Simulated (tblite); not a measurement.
# C3H11B3: the cost of one run

Computed with tblite 0.8.0 and PySCF 2.14.0, with density-fitted response routines of our own, on a single molecule in the gas phase. Atoms are numbered from 0 throughout.

## Step 1: The molecule as given

17 atoms, charge 0, multiplicity 1; geometry from: force field or distance geometry start.

Bonds of the start (Å): B0–C1 1.60, C1–B2 1.59, B2–B3 1.67, B3–C4 1.59, B3–C5 1.60, B0–H6 1.17, B0–H7 1.18, C1–H8 1.12, C1–H9 1.10, B2–H10 1.18, C4–H11 1.11, C4–H12 1.11, C4–H13 1.12, C5–H14 1.10, C5–H15 1.12, C5–H16 1.11.

## Step 2: Optimising the geometry with GFN2-xTB

Job settings and geometry (Å):

```
{"job": {"kind": "relax", "xc": "GFN2-xTB", "basis": "xTB"}, "charge": 0, "multiplicity": 1}
B      3.019700    -0.243300    -0.900000
C      1.480400    -0.656700    -0.769600
B      0.668100     0.450900     0.025700
B     -0.972400     0.273000     0.296000
C     -1.760300     1.403100     1.097300
C     -1.731500    -1.041600    -0.210400
H      3.858300    -0.913100    -0.431400
H      3.312600     0.741800    -1.489700
H      1.426100    -1.623700    -0.204200
H      1.050000    -0.799100    -1.768800
H      1.185900     1.434700     0.414400
H     -2.833800     1.132900     1.200600
H     -1.320100     1.535000     2.108600
H     -1.677900     2.359600     0.528400
H     -1.639600    -1.103600    -1.309400
H     -1.271900    -1.938100     0.268400
H     -2.800400    -0.999800     0.067200
```

On the command line:

```console
$ OMP_NUM_THREADS=1 python probes_run.py task.json out
```

The driver reads the jobs from task.json and runs them one after another.

Q: Estimate the wall time of this first job on 1 thread of Arm Neoverse N1, shared host.

About 1.8 s.
